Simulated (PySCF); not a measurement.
# C8H11+: runs on many settings, part 2 of 2

PySCF 2.14.0. Atoms count from 0. The steps go on from the part before.

## (5) Excited states and response: PBE0/def2-SVPD in tetrahydrofuran

What the job is given:

```
{"job": {"kind": "uv", "xc": "PBE0", "basis": "def2-SVPD", "solvent": "tetrahydrofuran", "nstates": 3, "ntriplets": 5, "tda": true, "scf": {"guess": "atom", "level_shift": 0.2}}, "charge": 1, "multiplicity": 1}
C      2.966268     0.502626    -0.711631
C      2.635317    -0.758518    -1.096006
C      1.968915    -0.181448    -0.007080
C      0.912122    -0.195322     0.944407
C     -0.319296     0.452166     0.216734
C     -1.071463    -0.407470    -0.801127
C     -2.386379    -0.038735    -0.089749
C     -1.582048     0.530408     1.090435
H      3.566104     1.374946    -0.850997
H      2.786918    -1.584129    -1.755731
H      0.641998    -1.207318     1.247661
H      1.136899     0.429053     1.811089
H     -0.035398     1.427369    -0.180201
H     -0.981716    -0.102727    -1.840987
H     -0.845214    -1.468270    -0.722256
H     -2.953595     0.720897    -0.619095
H     -3.040133    -0.871984     0.147541
H     -1.559429    -0.139759     1.945519
H     -1.849672     1.527465     1.428816
```

Level: TDA PBE0/def2-SVPD, vertical, IEF-PCM tetrahydrofuran (non-equilibrium linear response), core orbitals frozen in the response.

What it wrote:

```text
final grid: 148760 points
cycle   1  E = -310.4582504444  dE =  2.824e+00  |g| = 6.902e-01  |ddm| = 8.419e+00
cycle   2  E = -310.5292341563  dE = -7.098e-02  |g| = 4.682e-01  |ddm| = 3.534e+00
cycle   3  E = -310.5828915408  dE = -5.366e-02  |g| = 6.073e-02  |ddm| = 9.714e-01
cycle   4  E = -310.5839516242  dE = -1.060e-03  |g| = 1.776e-02  |ddm| = 1.886e-01
cycle   5  E = -310.5840387985  dE = -8.717e-05  |g| = 3.697e-03  |ddm| = 5.998e-02
cycle   6  E = -310.5840428098  dE = -4.011e-06  |g| = 1.396e-03  |ddm| = 1.493e-02
cycle   7  E = -310.5840434336  dE = -6.238e-07  |g| = 3.548e-04  |ddm| = 6.252e-03
cycle   8  E = -310.5840434926  dE = -5.894e-08  |g| = 1.282e-04  |ddm| = 2.386e-03
cycle   9  E = -310.5840435033  dE = -1.074e-08  |g| = 4.918e-05  |ddm| = 7.623e-04
cycle  10  E = -310.5840435056  dE = -2.334e-09  |g| = 1.845e-05  |ddm| = 2.803e-04
cycle  11  E = -310.5840435062  dE = -5.227e-10  |g| = 9.770e-06  |ddm| = 1.198e-04
level shift removed, Fock matrix diagonalised once more
converged SCF energy = -310.5840435062

Static polarisability (au): isotropic 103.173, principal 84.952 96.001 128.565

Singlet excitations
state   eV       nm        f      main configurations
  1   5.5607    223.0   0.06571   H->L+1 0.41, H->L 0.33, H-1->L+1 0.20
  2   5.6233    220.5   0.01596   H-1->L+1 0.60, H->L 0.26, H-1->L 0.09
  3   5.6834    218.2   0.04689   H->L+1 0.46, H->L 0.39

Triplet excitations (Tamm-Dancoff, eV): 5.1455 5.3372 5.4907 5.6743 5.7628
```

Wall time 56 s (1 thread of Arm Neoverse V2, shared host); peak memory 1.1 GiB.

The orbitals next to the gap, with their largest atomic shares:

| orbital | eV | atoms |
| --- | --- | --- |
| HOMO−3 | -10.54 | C6 18 %, C7 17 %, C5 17 % |
| HOMO−2 | -9.42 | C6 17 %, C7 13 %, C5 13 % |
| HOMO−1 | -9.29 | C7 23 %, C5 23 %, C6 15 % |
| HOMO | -9.17 | C6 23 %, C4 19 %, C5 15 % |
| LUMO | -2.65 | C0 48 %, C1 29 %, C2 11 % |
| LUMO+1 | -2.58 | C2 42 %, C1 27 %, C0 8 % |
| LUMO+2 | 0.37 | C0 16 %, C1 13 %, C3 9 % |

With each of the 3 states as a Gaussian band of 0.4 eV half-width at 1/e, the curve within the window shown has maxima at 221 nm (ε 5,100) L/(mol cm). Beyond the last state computed it falls off for lack of states. The curve at chosen wavelengths:

(nm, ε (L/mol/cm)): (207, 2240), (209, 2832), (210, 3134), (212, 3720), (214, 4246), (215, 4473), (217, 4833), (219, 5046), (220, 5093), (222, 5068), (224, 4895), (225, 4759), (227, 4407), (229, 3976), (231, 3499), (232, 3254), (234, 2766), (236, 2301), (237, 2082), (239, 1680), (241, 1330), (242, 1176), (244, 906), (246, 687), (247, 595), (249, 441)

Further results of this job:

| property | computed |
| --- | --- |
| polarisability (Å³) | 15.29 |
| HOMO–LUMO gap (eV) | 6.52 |
| −ε(HOMO) (eV) | 9.17 |

## (6) NMR shieldings: HF/def2-SVP

The job, as its differences from that of step 5:

```diff
@@ -1,2 +1,2 @@
-{"job": {"kind": "uv", "xc": "PBE0", "basis": "def2-SVPD", "solvent": "tetrahydrofuran", "nstates": 3, "ntriplets": 5, "tda": true, "scf": {"guess": "atom", "level_shift": 0.2}}, "charge": 1, "multiplicity": 1}
+{"job": {"kind": "nmr", "xc": "HF", "basis": "def2-SVP", "pop": true, "scf": {"guess": "sap"}}, "charge": 1, "multiplicity": 1}
 C      2.966268     0.502626    -0.711631
```

With the program's defaults for keys left out, this is: GIAO HF/def2-SVP NMR shielding, non-relativistic, gas phase.

What it wrote:

```text
final grid: 148760 points
cycle   1  E = -296.5483866206  dE =  8.533e+00  |g| = 4.575e+00  |ddm| = 3.111e+01
cycle   2  E = -242.2233268924  dE =  5.433e+01  |g| = 1.120e+01  |ddm| = 3.766e+01
cycle   3  E = -307.2954087118  dE = -6.507e+01  |g| = 2.315e+00  |ddm| = 2.224e+01
cycle   4  E = -308.5022573597  dE = -1.207e+00  |g| = 9.388e-01  |ddm| = 2.959e+00
cycle   5  E = -308.6828074772  dE = -1.806e-01  |g| = 5.062e-01  |ddm| = 9.237e-01
cycle   6  E = -308.7650586463  dE = -8.225e-02  |g| = 1.783e-01  |ddm| = 8.144e-01
cycle   7  E = -308.7761909062  dE = -1.113e-02  |g| = 4.186e-02  |ddm| = 3.398e-01
cycle   8  E = -308.7772205877  dE = -1.030e-03  |g| = 1.025e-02  |ddm| = 1.141e-01
cycle   9  E = -308.7772960539  dE = -7.547e-05  |g| = 4.215e-03  |ddm| = 3.085e-02
cycle  10  E = -308.7773072402  dE = -1.119e-05  |g| = 1.180e-03  |ddm| = 1.246e-02
cycle  11  E = -308.7773085016  dE = -1.261e-06  |g| = 3.600e-04  |ddm| = 4.536e-03
cycle  12  E = -308.7773086010  dE = -9.940e-08  |g| = 1.384e-04  |ddm| = 1.021e-03
cycle  13  E = -308.7773086145  dE = -1.348e-08  |g| = 4.317e-05  |ddm| = 3.762e-04
cycle  14  E = -308.7773086157  dE = -1.210e-09  |g| = 1.556e-05  |ddm| = 1.202e-04
cycle  15  E = -308.7773086159  dE = -1.442e-10  |g| = 3.592e-06  |ddm| = 4.767e-05
converged SCF energy = -308.7773086159

GIAO shielding tensors (ppm)
atom      isotropic    diamagn.    paramagn.     s11        s22        s33       span
  0 C       38.925     260.177    -221.252    -78.050    -26.350    221.174    299.224
  1 C       38.335     256.071    -217.736    -76.578    -29.790    221.372    297.950
  2 C       14.763     253.719    -238.955   -151.801    -31.090    227.181    378.983
  3 C      170.819     247.679     -76.859    145.323    167.544    199.591     54.269
  4 C      171.012     249.957     -78.944    157.858    170.946    184.233     26.375
  5 C      181.536     244.766     -63.230    166.972    177.407    200.231     33.260
  6 C      188.447     247.965     -59.517    178.004    185.886    201.451     23.447
  7 C      178.107     244.280     -66.173    165.836    167.628    200.856     35.020
  8 H       22.292      30.715      -8.423     20.486     22.180     24.210      3.724
  9 H       22.299      29.967      -7.668     20.132     22.086     24.679      4.547
 10 H       28.861      31.636      -2.775     25.828     27.307     33.449      7.621
 11 H       28.739      30.032      -1.293     24.589     26.603     35.024     10.435
 12 H       30.463      34.918      -4.454     26.081     30.740     34.569      8.488
 13 H       30.681      31.987      -1.307     26.515     28.563     36.964     10.450
 14 H       30.731      32.826      -2.095     26.990     29.639     35.565      8.574
 15 H       30.104      30.293      -0.189     26.686     26.828     36.799     10.113
 16 H       30.100      29.604       0.496     26.023     26.626     37.651     11.628
 17 H       30.289      30.981      -0.691     27.106     28.706     35.056      7.950
 18 H       29.856      30.069      -0.213     26.105     26.635     36.828     10.724
```

Wall time 11 s (1 thread of Arm Neoverse V2, shared host); peak memory 0.73 GiB.

Key values: δ C2 187.2, C0 163.3, C3 31.1, C4 30.9, H8 10.04, H10 3.53 ppm (means over like atoms).

## (7) Comparing the runs: NMR shifts

Shifts (ppm) of some atoms, chosen among heavy atoms and hydrogens apart, means over like atoms, with basis size and wall time:

| run | C2 | C0 | C4 | C3 | C5 | H12 | H13 | functions | time |
| --- | --- | --- | --- | --- | --- | --- | --- | --- | --- |
| PBE0/pcSseg-1 in chloroform | 196.7 | 179.4 | 42.9 | 40.9 | 30.6 | 2.78 | 2.35 | 191 | 39 s |
| PBE0/pcSseg-1 | 195.3 | 177.5 | 44.5 | 41.3 | 31.7 | 2.68 | 2.58 | 191 | 30 s |
| HF/def2-SVP | 187.2 | 163.3 | 30.9 | 31.1 | 22.1 | 1.87 | 2.07 | 167 | 11 s |

## (8) Outcome

This closing draws on all 2 parts.

| quantity | value |
| --- | --- |
| largest coupling of the table (BLYP/6-31++G**) | 1J(C,H) C0–H8, 253.7 Hz (mean over like pairs) |
| 13C shifts against TMS (PBE0/pcSseg-1, chloroform, means over atoms taken as alike) | 196.7, 179.4, 42.9, 40.9, 30.6, 18.4 ppm |
| 1H shifts against TMS (PBE0/pcSseg-1, chloroform, means over atoms taken as alike) | 10.38, 3.96, 2.78, 2.35, 2.26, 2.21, 2.20 ppm |
| lowest singlet (PBE0/def2-SVPD) | 5.56 eV (223 nm), f = 0.066 |
| lowest triplet | 5.15 eV |
| range of the shift of C0 (with its like atoms) | 163.3 to 179.4 ppm |

What this shows: Single values in the summary come from the first sound run of each kind (BLYP/6-31++G**; PBE0/pcSseg-1; PBE0/def2-SVPD), which need not be the best level. Of the pairs tabulated at BLYP/6-31++G**, C0–H8 (mean over like pairs) couples most strongly (253.7 Hz; Fermi contact 254.8 Hz). Couplings across rotatable bonds belong to this one conformer; where others are populated, the observed values are averages, and the simulated multiplets take (2 J gauche + J anti)/3 across rotating chain bonds. At PBE0/pcSseg-1: Shielding is most anisotropic at C2 (span 371 ppm, paramagnetic term -253 ppm). The first singlet state (HOMO→LUMO+1 0.41, HOMO→LUMO 0.33) lies at 5.56 eV and is bright. The lowest triplet lies 0.42 eV below the lowest singlet. In ppm, C0 (with its like atoms) moves most: its shift spreads over 16.2 ppm, from 163.3 (HF/def2-SVP) to 179.4 (PBE0/pcSseg-1 in chloroform). Each shift counts from a reference computed in the same medium, and that reference moves with the solvent too, so shifts and shieldings show the solvent's effect differently. Couplings from bases without tight functions are rough.
